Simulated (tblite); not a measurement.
# CH6BClSi (SMILES C[SiH2]BCl): a chain of runs

We compute a single-point energy (GFN1-xTB), then the energy (GFN1-xTB), then a single-point energy (GFN1-xTB) of CH6BClSi. The setting varied is the electronic temperature. The job is set up through a Python script.

Program for the calculation: tblite 0.8.0.

5 further runs of the same task are left out: 5 set aside as unsound or not needed.

## (1) The structure to begin with

The species is CH6BClSi (10 atoms), meant as a singlet with charge 0. As SMILES, `C[SiH2]BCl`. Geometry: relaxed at GFN2-xTB. This is one conformer, not always the lowest.

Bond lengths: C1–Si2 1.908 Å, Si2–B3 1.979 Å, B3–Cl4 1.697 Å, C1–H5 1.087 Å, C1–H6 1.085 Å, C1–H7 1.087 Å, Si2–H8 1.475 Å, Si2–H9 1.474 Å, B3–H10 1.178 Å. Some angles: C1–Si2–B3 110.4°, Si2–B3–Cl4 120.1°, C1–Si2–H8 106.8°, C1–Si2–H9 107.0°, B3–Si2–H8 113.0°, B3–Si2–H9 114.0°, Si2–C1–H5 111.0°, Si2–C1–H6 111.3°, Si2–C1–H7 111.4°, Si2–B3–H10 124.5°.

## (2) The energy at GFN1-xTB (ALPB dioxane, electronic temperature 50 K, solution state bar1mol) (run 1)

File calc.py:

```python
import json
import numpy as np
from tblite.interface import Calculator

symbols = ["C", "Si", "B", "Cl", "H", "H", "H", "H", "H", "H"]
numbers = np.array([6, 14, 5, 17, 1, 1, 1, 1, 1, 1])
positions = np.array([  # bohr
    [-2.113904, 1.749981, -0.230282],
    [-0.188047, -1.001441, 1.084155],
    [3.152177, -1.171252, -0.591163],
    [3.341867, -1.557682, -3.769002],
    [-2.411536, 1.538747, -2.251080],
    [-3.955613, 1.863931, 0.665373],
    [-1.159612, 3.543577, 0.072112],
    [-1.714605, -3.302089, 0.708496],
    [-0.053423, -0.657020, 3.844043],
    [5.102676, -1.006752, 0.467367],
])

tb = Calculator("GFN1-xTB", numbers, positions, charge=0, uhf=0)
tb.set("temperature", 50 * 3.166811563e-6)
tb.add("alpb-solvation", "dioxane", "bar1mol")
res = tb.singlepoint()

print(f"total energy: {res.get('energy') * 27.211386:.8f} eV")
eps = np.atleast_2d(res.get("orbital-energies")) * 27.211386
occ = np.atleast_2d(res.get("orbital-occupations"))
filled = occ.sum(axis=0) if eps.shape[0] == 1 else occ[0]
homo = np.nonzero(filled > 0.5)[0].max()
print("  MO   occupation   energy/eV")
for i in range(max(0, homo - 4), min(eps.shape[1], homo + 5)):
    print(f"{i + 1:4d} {filled[i]:10.4f} {eps[0, i]:12.4f}")
mu = res.get("dipole") * 2.541746
print(f"|mu|: {np.linalg.norm(mu):.4f} D, components " + " ".join(f"{c:.4f}" for c in mu))
q = res.get("charges")
print("Charges:", " ".join(f"{s}{i + 1}={c:+.4f}" for i, (s, c) in enumerate(zip(symbols, q))))
out = {k: np.asarray(res.get(k)).tolist() for k in ("energy", "gradient", "charges", "dipole", "orbital-energies", "orbital-occupations")}
out.update(symbols=symbols, positions=(positions * 0.529177210903).tolist())
json.dump(out, open("results.json", "w"))
```

The run is started by

```console
python calc.py
```

Output:

```text
------------------------------------------------------------
  cycle        total energy    energy error   density error
------------------------------------------------------------
      1     -12.85421686242  -1.2972494E+01   4.7085120E-01
      2     -12.86274127459  -8.5244122E-03   2.7819553E-01
      3     -12.86287016967  -1.2889508E-04   2.6606184E-02
      4     -12.86321936977  -3.4920010E-04   3.1080235E-03
      5     -12.86322766824  -8.2984723E-06   1.0033699E-03
      6     -12.86322831933  -6.5108936E-07   2.1148181E-04
      7     -12.86322832710  -7.7649922E-09   1.1369930E-04
      8     -12.86322833891  -1.1807588E-08   2.6938403E-05
      9     -12.86322833927  -3.6639847E-10   1.3477550E-06
------------------------------------------------------------

 total:                                   0.004 sec
total energy: -350.02627155 eV
  MO   occupation   energy/eV
   8     2.0000     -13.5427
   9     2.0000     -13.1268
  10     2.0000     -12.7224
  11     2.0000     -12.3036
  12     2.0000     -11.2313
  13     0.0000      -8.4422
  14     0.0000      -4.9987
  15     0.0000      -4.6785
  16     0.0000      -4.1918
|mu|: 0.8951 D, components 0.0690 0.8873 -0.0958
Charges: C1=-0.2067 Si2=+0.1521 B3=+0.2086 Cl4=-0.1135 H5=+0.0613 H6=+0.0666 H7=+0.0598 H8=-0.0740 H9=-0.0756 H10=-0.0788
```

Run time: 0.1 s. Hardware: 1 thread of Intel Xeon 6975P-C (Granite Rapids), shared host.

## (3) The energy at GFN1-xTB (ALPB dioxane, solution state bar1mol) (run 2)

File script.py:

```python
import json
import numpy as np
from tblite.interface import Calculator

symbols = ["C", "Si", "B", "Cl", "H", "H", "H", "H", "H", "H"]
numbers = np.array([6, 14, 5, 17, 1, 1, 1, 1, 1, 1])
positions = np.array([  # bohr
    [-2.113904, 1.749981, -0.230282],
    [-0.188047, -1.001441, 1.084155],
    [3.152177, -1.171252, -0.591163],
    [3.341867, -1.557682, -3.769002],
    [-2.411536, 1.538747, -2.251080],
    [-3.955613, 1.863931, 0.665373],
    [-1.159612, 3.543577, 0.072112],
    [-1.714605, -3.302089, 0.708496],
    [-0.053423, -0.657020, 3.844043],
    [5.102676, -1.006752, 0.467367],
])

calc = Calculator("GFN1-xTB", numbers, positions, charge=0, uhf=0)
calc.set("temperature", 300 * 3.166811563e-6)  # kB T in hartree
calc.add("alpb-solvation", "dioxane", "bar1mol")
sp = calc.singlepoint()

print(f"Total energy: {sp.get('energy'):.8f} Eh")
eps = np.atleast_2d(sp.get("orbital-energies")) * 27.211386
occ = np.atleast_2d(sp.get("orbital-occupations"))
filled = occ.sum(axis=0) if eps.shape[0] == 1 else occ[0]
homo = np.nonzero(filled > 0.5)[0].max()
print("  MO   occupation   energy/eV")
for i in range(max(0, homo - 4), min(eps.shape[1], homo + 5)):
    print(f"{i + 1:4d} {filled[i]:10.4f} {eps[0, i]:12.4f}")
mu = sp.get("dipole") * 2.541746
print(f"Dipole moment: {np.linalg.norm(mu):.4f} D, components " + " ".join(f"{c:.4f}" for c in mu))
q = sp.get("charges")
print("Charges:", " ".join(f"{s}{i + 1}={c:+.4f}" for i, (s, c) in enumerate(zip(symbols, q))))
out = {k: np.asarray(sp.get(k)).tolist() for k in ("energy", "gradient", "charges", "dipole", "orbital-energies", "orbital-occupations")}
out.update(symbols=symbols, positions=(positions * 0.529177210903).tolist())
json.dump(out, open("results.json", "w"))
```

The run is started by

```console
python script.py
```

Output:

```text
------------------------------------------------------------
  cycle        total energy    energy error   density error
------------------------------------------------------------
      1     -12.85421686242  -1.2972494E+01   4.7085120E-01
      2     -12.86274127459  -8.5244122E-03   2.7819553E-01
      3     -12.86287016967  -1.2889508E-04   2.6606184E-02
      4     -12.86321936977  -3.4920010E-04   3.1080235E-03
      5     -12.86322766824  -8.2984723E-06   1.0033699E-03
      6     -12.86322831933  -6.5108936E-07   2.1148181E-04
      7     -12.86322832710  -7.7649922E-09   1.1369930E-04
      8     -12.86322833891  -1.1807588E-08   2.6938403E-05
      9     -12.86322833927  -3.6639847E-10   1.3477550E-06
------------------------------------------------------------

 total:                                   0.004 sec
Total energy: -12.86322834 Eh
  MO   occupation   energy/eV
   8     2.0000     -13.5427
   9     2.0000     -13.1268
  10     2.0000     -12.7224
  11     2.0000     -12.3036
  12     2.0000     -11.2313
  13     0.0000      -8.4422
  14     0.0000      -4.9987
  15     0.0000      -4.6785
  16     0.0000      -4.1918
Dipole moment: 0.8951 D, components 0.0690 0.8873 -0.0958
Charges: C1=-0.2067 Si2=+0.1521 B3=+0.2086 Cl4=-0.1135 H5=+0.0613 H6=+0.0666 H7=+0.0598 H8=-0.0740 H9=-0.0756 H10=-0.0788
```

Wall time 0.1 s (1 thread of Intel Xeon 6975P-C (Granite Rapids), shared host).

## (4) The energy at GFN1-xTB (ALPB dioxane, electronic temperature 1000 K, solution state bar1mol) (run 3)

File script.py:

```python
# GFN1-xTB single point
import json
import numpy as np
from tblite.interface import Calculator

symbols = ["C", "Si", "B", "Cl", "H", "H", "H", "H", "H", "H"]
numbers = np.array([6, 14, 5, 17, 1, 1, 1, 1, 1, 1])
positions = np.array([  # bohr
    [-2.113904, 1.749981, -0.230282],
    [-0.188047, -1.001441, 1.084155],
    [3.152177, -1.171252, -0.591163],
    [3.341867, -1.557682, -3.769002],
    [-2.411536, 1.538747, -2.251080],
    [-3.955613, 1.863931, 0.665373],
    [-1.159612, 3.543577, 0.072112],
    [-1.714605, -3.302089, 0.708496],
    [-0.053423, -0.657020, 3.844043],
    [5.102676, -1.006752, 0.467367],
])

tb = Calculator("GFN1-xTB", numbers, positions, charge=0, uhf=0)
tb.set("temperature", 1000 * 3.166811563e-6)  # kB T in hartree
tb.add("alpb-solvation", "dioxane", "bar1mol")
result = tb.singlepoint()

print(f"Energy: {result.get('energy') * 627.5095:.8f} kcal/mol")
eps = np.atleast_2d(result.get("orbital-energies")) * 27.211386
occ = np.atleast_2d(result.get("orbital-occupations"))
filled = occ.sum(axis=0) if eps.shape[0] == 1 else occ[0]
homo = np.nonzero(filled > 0.5)[0].max()
print("  MO   occupation   energy/eV")
for i in range(max(0, homo - 4), min(eps.shape[1], homo + 5)):
    print(f"{i + 1:4d} {filled[i]:10.4f} {eps[0, i]:12.4f}")
mu = result.get("dipole") * 2.541746
print(f"|mu|: {np.linalg.norm(mu):.4f} D, components " + " ".join(f"{c:.4f}" for c in mu))
q = result.get("charges")
print("Charges:", " ".join(f"{s}{i + 1}={c:+.4f}" for i, (s, c) in enumerate(zip(symbols, q))))
out = {k: np.asarray(result.get(k)).tolist() for k in ("energy", "gradient", "charges", "dipole", "orbital-energies", "orbital-occupations")}
out.update(symbols=symbols, positions=(positions * 0.529177210903).tolist())
json.dump(out, open("results.json", "w"))
```

The run is started by

```console
python script.py
```

Output:

```text
------------------------------------------------------------
  cycle        total energy    energy error   density error
------------------------------------------------------------
      1     -12.85421686344  -1.2972494E+01   4.7085120E-01
      2     -12.86274127596  -8.5244125E-03   2.7819553E-01
      3     -12.86287017071  -1.2889475E-04   2.6606189E-02
      4     -12.86321937093  -3.4920022E-04   3.1080287E-03
      5     -12.86322766943  -8.2984992E-06   1.0033703E-03
      6     -12.86322832052  -6.5108996E-07   2.1148185E-04
      7     -12.86322832828  -7.7650117E-09   1.1369942E-04
      8     -12.86322834009  -1.1807623E-08   2.6938353E-05
      9     -12.86322834046  -3.6638070E-10   1.3477554E-06
------------------------------------------------------------

 total:                                   0.004 sec
Energy: -8071.79798431 kcal/mol
  MO   occupation   energy/eV
   8     2.0000     -13.5427
   9     2.0000     -13.1268
  10     2.0000     -12.7224
  11     2.0000     -12.3036
  12     2.0000     -11.2313
  13     0.0000      -8.4422
  14     0.0000      -4.9987
  15     0.0000      -4.6785
  16     0.0000      -4.1918
|mu|: 0.8951 D, components 0.0690 0.8873 -0.0958
Charges: C1=-0.2067 Si2=+0.1521 B3=+0.2086 Cl4=-0.1135 H5=+0.0613 H6=+0.0666 H7=+0.0598 H8=-0.0740 H9=-0.0756 H10=-0.0788
```

It took 0.1 s on 1 thread of Intel Xeon 6975P-C (Granite Rapids), shared host.

## (5) Outcome

| quantity | value |
| --- | --- |
| run 1, GFN1-xTB: total energy | -12.86323 Eh |
| run 1, GFN1-xTB: dipole moment | 0.90 D |
| run 1, GFN1-xTB: HOMO energy | -11.23 eV |
| run 1, GFN1-xTB: LUMO energy | -8.44 eV |
| run 1, GFN1-xTB: HOMO–LUMO gap | 2.79 eV |
| run 1, GFN1-xTB: largest force on an atom | 1.792 eV/Å |

In words: Mulliken charges (run 1, GFN1-xTB) run from -0.21 on C1 to +0.21 on B3. The largest force (run 3, GFN1-xTB) is 1.79 eV/Å: the shape isn't a stationary point for this species at this level. The largest force (run 2, GFN1-xTB) is 1.79 eV/Å: the shape isn't a stationary point for this species at this level. The largest force (run 1, GFN1-xTB) is 1.79 eV/Å: the shape isn't a stationary point for this species at this level. Mulliken charges (run 2, GFN1-xTB) run from -0.21 on C1 to +0.21 on B3. Mulliken charges (run 3, GFN1-xTB) run from -0.21 on C1 to +0.21 on B3.
